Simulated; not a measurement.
**Mo: one candidate structure**

Method: DFT r2SCAN, scalar-relativistic, plane waves, PAW.

**1. The system as given**

The structure is hexagonal, space group P6/mmm (No. 191). The conventional cell has a = 2.713 Å, b = 2.713 Å, c = 2.535 Å, α = 90.00°, β = 90.00°, γ = 120.00°. Around Mo (site symmetry 6/mmm) lie 8 Mo at 2.53 to 2.71 Å.

As a file:

```
Mo
1.0
     2.71263    0.00000    0.00000
    -1.35632    2.34921    0.00000
     0.00000    0.00000    2.53461
Mo
1
Direct
  0.00000 0.00000 0.00000
```

(A quick probe on a coarse mesh, which set the mesh and smearing, is not shown.)

**3. A loose first relaxation**

input.yaml

```yaml
crystal:
  lattice:
    - [2.7126311043, 0.0, 0.0]
    - [-1.3563155522, 2.3492074474, 0.0]
    - [0.0, 0.0, 2.5346146881]
  atoms:
    - { symbol: Mo, position: [0.0, 0.0, 0.0] }
basis:
  ecutwfc: 500
kpoints:
  mp_grid: { grid: [9, 9, 6] }
hamiltonian:
  xc: r2scan
scf:
  occupations: { method: gaussian, width: 0.1 }
  lower_state_search: "off"
output:
  forces: true
  stress: true
  eigenvalues: true
relax:
  adjacent_minimum: "off"
  f_tol: 0.04
  max_steps: 70
  cell: { stress_tol: 0.4 }
```

Q: Estimate wall time and peak memory on 1 thread of an x86-64 CPU, shared host.

About 4.4 s, with a peak of 0.38 GiB.
